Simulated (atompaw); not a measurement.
# A PAW (atompaw) potential for La, from input to tests

Task: generate the file, and judge it by its logarithmic derivatives, its ghosts and its cutoff.

Method: atompaw 4.2.0.5, PBE, scalar-relativistic.

### Step 1. The atom and the settings

Typed settings, in words:

- element: lanthanum (La, Z = 57)
- type: PAW
- frozen core: [Kr] 4d10 5s2
- valence charge: 9
- reference configuration: 4f0 5p6 5d1 6s2 6p0
- partial waves: 6s (bound): rc 3.00 bohr; 6s channel at 0.05 Ry: rc 3.00 bohr; 5p (bound): rc 3.00 bohr; 6p (bound, empty): rc 2.70 bohr; 5d (bound): rc 3.00 bohr; 5d channel at 1.7 Ry: rc 3.00 bohr; 4f (bound, empty): rc 1.95 bohr; 4f channel at 3.8 Ry: rc 1.95 bohr
- local potential: vpsmatchnc scheme with l = 4 at 1 Ry, radius 2.75 bohr
- core correction: smooth core density matched at 2.45 bohr
- augmentation charge: besselshape compensation charge, radius 2.80 bohr; PAW radius 3.00 bohr; waves and projectors: custom polynom2 7 10 vanderbiltortho

The nodes and maxima of the atom's own shells, from an earlier all-electron run, set the scale for the radii.

All-electron outer shells of the reference configuration (PBE, scalar-relativistic, ld1.x):

| shell | level (eV) | outermost node (bohr) | outermost maximum (bohr) |
| --- | --- | --- | --- |
| 4d | -103.85 | 0.32 | 0.68 |
| 5s | -38.92 | 0.77 | 1.41 |
| 5p | -22.40 | 0.83 | 1.58 |
| 4f | -4.35 | – | 0.75 |
| 6s | -3.68 | 1.86 | 3.84 |
| 5d | -3.09 | 0.95 | 2.21 |
| 6p | -1.35 | 2.21 | 4.93 |

### Step 2. Generating the potential

The input, La.input:

```
La 57
GGA-PBE scalarrelativistic loggrid 2001 logderivrange -4 5 226
6 6 5 4 0 0
6 1 0
5 2 1
4 3 0
0 0 0
c
c
c
c
c
v
c
c
c
v
v
c
c
v
v
3
3.00 2.80 2.75 2.45
y
0.05
n
n
y
1.7
n
y
3.8
n
custom polynom2 7 10 vanderbiltortho besselshape
4 1 vpsmatchnc
3.00
3.00
3.00
2.70
3.00
3.00
1.95
1.95
PWSCFOUT
UPFDX 0.0125d0 UPFXMIN -7.d0 UPFZMESH 57.d0
END
```

Command:

```bash
$ atompaw < La.input > La.log
```

The output, the file La (summary file):

```text
 Completed calculations for La (AE)

 Exchange-correlation type: GGA, Perdew-Burke-Ernzerhof

 Radial integration grid is logarithmic 
 r0 =   1.1779470E-04 h =   6.7142977E-03   n =      2001 rmax =   8.0000000E+01

 Scalar relativistic calculation

 AEatom converged in  34 iterations
   nz     =  57.00
   delta  =       8.186973944717E-15

 All Electron Orbital energies:         
  n  l      occupancy      energy
  1  0      2.0000000E+00 -2.8482624E+03
  2  0      2.0000000E+00 -4.5341349E+02
  3  0      2.0000000E+00 -9.6979951E+01
  4  0      2.0000000E+00 -1.9584330E+01
  5  0      2.0000000E+00 -2.8608766E+00
  6  0      2.0000000E+00 -2.7044798E-01
  2  1      6.0000000E+00 -4.0635997E+02
  3  1      6.0000000E+00 -8.1956789E+01
  4  1      6.0000000E+00 -1.4699570E+01
  5  1      6.0000000E+00 -1.6464004E+00
  6  1      0.0000000E+00 -9.9352956E-02
  3  2      1.0000000E+01 -6.0379653E+01
  4  2      1.0000000E+01 -7.6327052E+00
  5  2      1.0000000E+00 -2.2713922E-01
  4  3      0.0000000E+00 -3.1934720E-01

 Total energy
   Total                    :   -16986.57077795511213

 ---
 Completed calculations for La (SC)

 Exchange-correlation type: GGA, Perdew-Burke-Ernzerhof

 Radial integration grid is logarithmic 
 r0 =   1.1779470E-04 h =   6.7142977E-03   n =      2001 rmax =   8.0000000E+01

 Scalar relativistic calculation

 SCatom converged in   4 iterations
   nz     =  57.00
   delta  =       3.450084103142E-15

 Valence Electron Orbital energies:         
  n  l      occupancy      energy
   6  0      2.0000000E+00 -2.7044798E-01
   5  1      6.0000000E+00 -1.6464004E+00
   6  1      0.0000000E+00 -9.9352955E-02
   5  2      1.0000000E+00 -2.2713922E-01
   4  3      0.0000000E+00 -3.1934720E-01

 Total energy
   Total                    :   -16986.57077793661301
   Valence                  :     -436.87069608238420

 PAW parameters: 
       lmax =            3
         rc =    3.0002549468383508     
        irc =         1512
   rc_shape =    2.8054152398235082     
    rc_vloc =    2.7679927002080631     
    rc_core =    2.4528719803042209     
   Vloc: VPS match (norm-conservation) with l= 4;e=   1.0000E+00
   Projector type: improved polynomial pseudization + Vanderbilt ortho.
   Bessel compensation charge shape zeroed at   2.8054E+00

 Number of basis functions     8
 No.   n  nodes  l      Energy         Cp coeff         Occ
  1    6    5    0   -0.2704480E+00  0.5603124E+03  0.2000000E+01
  2  999    6    0    0.5000000E-01  0.8444653E+02  0.0000000E+00
  3    5    3    1   -0.1646400E+01  0.9690599E+00  0.6000000E+01
  4    6    4    1   -0.9935295E-01 -0.1003783E+02  0.0000000E+00
  5    5    2    2   -0.2271392E+00  0.1926098E+01  0.1000000E+01
  6  999    3    2    0.1700000E+01 -0.4096230E+00  0.0000000E+00
  7    4    0    3   -0.3193472E+00  0.1650009E+02  0.0000000E+00
  8  999    1    3    0.3800000E+01 -0.1203814E+01  0.0000000E+00

 Eigenvalues of overlap operator (in the basis of projectors):
    1        3.26160384E-01
    2        8.57926596E-01
    3        2.94411352E+00
    4        1.68037006E+01
    5        6.81154907E+02
    6        8.93720521E+02
    7        1.41530684E+04
    8        3.20409462E+04

 Orbital leakage outside PAW augmentation regions
   orb  is_core?  %out_of_sphere
   1 0    T           0.00
   2 0    T           0.00
   3 0    T          -0.00
   4 0    T           0.00
   5 0    T           1.15
   6 0    F          84.77
   2 1    T           0.00
   3 1    T           0.00
   4 1    T           0.00
   5 1    F           4.55
   6 1    F          95.25
   3 2    T           0.00
   4 2    T           0.00
   5 2    F          41.75
   4 3    F           2.41

 Summary of PAW energies
   Total valence energy     :   -436.87072080080156
   Smooth energy            :      6.59682466560212
   One center               :   -443.46754546640369
   Smooth kinetic           :      3.48823324425031
   Vloc energy              :     -1.07762917398589
   Smooth exch-corr         :     -2.89152158155085
   One-center xc            :   -403.28422842423998
```

Wall time 8.3 s (1 thread of Intel Xeon 6975P-C, shared host).

All-electron and pseudo partial waves u(r) = r·R(r), from the program's wave files:

```
r (bohr)    6s AE   6s PS    5d AE   5d PS
   0.115   0.0153  0.0051   0.1477  0.0001
   0.231  -0.1054  0.0104   0.1242  0.0007
   0.346   0.0362  0.0158  -0.0720  0.0024
   0.462   0.1514  0.0216  -0.2274  0.0057
   0.577   0.1452  0.0279  -0.2763  0.0111
   0.692   0.0580  0.0347  -0.2371  0.0192
   0.808  -0.0544  0.0424  -0.1439  0.0307
   0.923  -0.1526  0.0508  -0.0281  0.0459
   1.038  -0.2207  0.0603   0.0914  0.0654
   1.154  -0.2549  0.0711   0.2048  0.0898
   1.269  -0.2578  0.0832   0.3045  0.1190
   1.385  -0.2351  0.0969   0.3898  0.1537
   1.500  -0.1935  0.1123   0.4590  0.1932
   1.615  -0.1390  0.1296   0.5135  0.2373
   1.731  -0.0760  0.1492   0.5549  0.2856
   1.846  -0.0098  0.1710   0.5842  0.3361
   1.962   0.0573  0.1954   0.6036  0.3878
   2.077   0.1220  0.2221   0.6144  0.4376
   2.192   0.1832  0.2511   0.6184  0.4834
   2.308   0.2404  0.2826   0.6168  0.5228
   2.423   0.2920  0.3155   0.6108  0.5523
   2.538   0.3382  0.3493   0.6015  0.5707
   2.654   0.3793  0.3833   0.5895  0.5770
   2.769   0.4147  0.4157   0.5756  0.5725
   2.885   0.4454  0.4455   0.5603  0.5600
   3.000   0.4711  0.4711   0.5441  0.5441
```

### Step 3. Logarithmic derivatives

Taken from the files of the generation run. The phase is arctan(r·u′/u) with u = r·R, unwrapped, with energies in Ry. A pole is an energy at which the radial function vanishes at the test radius. The pseudo phase is shifted by a multiple of π to meet the all-electron one at the reference energy. Levels narrower than the energy grid can be missing from the poles. The last column is the largest difference on the grid between −1 and +1 Ry.

| channel | radius (bohr) | reference (Ry) | poles AE | poles PS | window around the reference with phases within 0.05 rad (Ry) | largest difference near zero (rad) |
| --- | --- | --- | --- | --- | --- | --- |
| s | 3.00 | -0.27 | -2.76, 2.94 | 0.38, 3.21 | -2.4 to 0.3 | 3.124 |
| p | 3.00 | -0.10 | -1.40, 4.16 | -1.41, -0.50 | -0.4 to 0.7 | 3.136 |
| d | 3.00 | -0.23 | 0.64 | 0.64 | below 2.9 | 0.000 |
| f | 3.00 | -0.32 | -0.25, 3.25 | -0.25, 3.26 | below 1.1 | 0.022 |

Phases (rad) along the scan:

```
E (Ry)    p AE    p PS    s AE    s PS
 -4.00   1.377   4.519   1.359  -1.646
 -3.52   1.356   4.497   1.313  -1.701
 -3.04   1.324   4.465   0.952  -1.733
 -2.56   1.263   4.402  -1.689  -1.762
 -2.08   1.035   4.170  -1.775  -1.796
 -1.60  -1.363   1.778  -1.833  -1.841
 -1.12  -1.681   1.457  -1.906  -1.908
 -0.64  -1.778   1.353  -2.031  -2.032
 -0.16  -1.869  -1.869  -2.325  -2.325
  0.32  -2.008  -2.002  -3.217  -3.232
  0.80  -2.331  -2.267  -4.138  -7.262
  1.28  -3.296  -2.953  -4.444  -7.571
  1.76  -4.161  -3.880  -4.573  -7.699
  2.24  -4.441  -4.281  -4.645  -7.770
  2.72  -4.562  -4.447  -4.694  -7.817
  3.20  -4.630  -4.535  -4.733  -7.853
  3.68  -4.676  -4.589  -4.767  -7.884
  4.16  -4.713  -4.627  -4.803  -7.913
  4.64  -4.744  -4.655  -4.844  -7.945
```

### Step 4. Cutoff and ghost test in a Bessel basis

A separate test, outside the generator: the pseudo-atom's Hamiltonian at the reference potential is diagonalised in spherical Bessel functions j_l(qr) that vanish at 20 bohr, with q² up to the cutoff.

All-electron valence levels (Ry): 6s -0.2704, 5p -1.6464, 6p -0.0994, 5d -0.2271, 4f -0.3193. The lowest levels of each channel (Ry) by cutoff; the last column sums, over occupied levels, occupation times the distance from the level at 400 Ry. A positive value at high cutoff is not a bound level.

```
cutoff (Ry)     s #1     s #2     p #1     p #2     p #3     d #1     f #1  Σ f·Δε (mRy)
          8  -3.7339  -0.2700  -1.6340  -0.0978   0.0449  -0.2093   0.0891          92.8
         10  -3.9057  -0.2701  -1.6416  -0.0982   0.0448  -0.2198   0.0891          36.5
         15  -4.2523  -0.2703  -1.6440  -0.0992   0.0447  -0.2249   0.0446          16.7
         18  -4.3717  -0.2704  -1.6451  -0.1011  -0.0824  -0.2255  -0.2366           9.4
         21  -4.3993  -0.2704  -1.6456  -0.2679  -0.0991  -0.2263  -0.3030           5.7
         30  -4.4271  -0.2704  -1.6461  -0.4153  -0.0992  -0.2267  -0.3179           2.1
         35  -4.4382  -0.2704  -1.6462  -0.4637  -0.0993  -0.2270  -0.3182           1.6
         40  -4.4425  -0.2704  -1.6462  -0.4850  -0.0993  -0.2270  -0.3184           1.1
         45  -4.4429  -0.2704  -1.6463  -0.4940  -0.0993  -0.2270  -0.3185           0.6
         50  -4.4429  -0.2704  -1.6463  -0.4941  -0.0993  -0.2271  -0.3185           0.5
         55  -4.4429  -0.2704  -1.6463  -0.4943  -0.0993  -0.2271  -0.3186           0.4
        400  -4.4432  -0.2705  -1.6464  -0.4968  -0.0993  -0.2271  -0.3193           0.0
```

The sum stays within 10 mRy from 18 Ry and within 1 mRy from 45 Ry. The sum leaves out empty levels, which can need more. Ghost test: ghost states, bound below the all-electron valence or empty levels of the same l: s at -60.5 eV, p at -6.8 eV.

### Step 5. Results

| quantity | value |
| --- | --- |
| cutoffs for 10 and 1 mRy, occupied levels | 18 Ry and 45 Ry |
| bound ghosts | s at -60.45 eV, p at -6.76 eV |
| largest phase difference near zero energy, channels read | 3.136 rad |
| lowest eigenvalue of the overlap (Bessel basis) | 0.413 (s) |
| share of valence orbitals outside the PAW sphere | 6s 85 %, 5p 5 %, 6p 95 %, 5d 42 %, 4f 2 % |
| UPF file | written |

**Reading.** It has a bound ghost (s, p), a state that the atom doesn't have, and that rules the file out. The potential is soft on the atom at that tolerance: the looser tolerance needs 18 Ry. That counts occupied waves only; other projectors can need more. Near zero energy the largest phase difference among the channels read is 3.14 rad, in the p channel. A step near π is an extra or missing state, not a misfit of shape. The pseudo curves have poles with no partner nearby in the atom's: s at 0.38 Ry, p at -0.50 Ry. At positive energy that is a spurious or a displaced resonance. All of this concerns the isolated atom, not yet a solid.
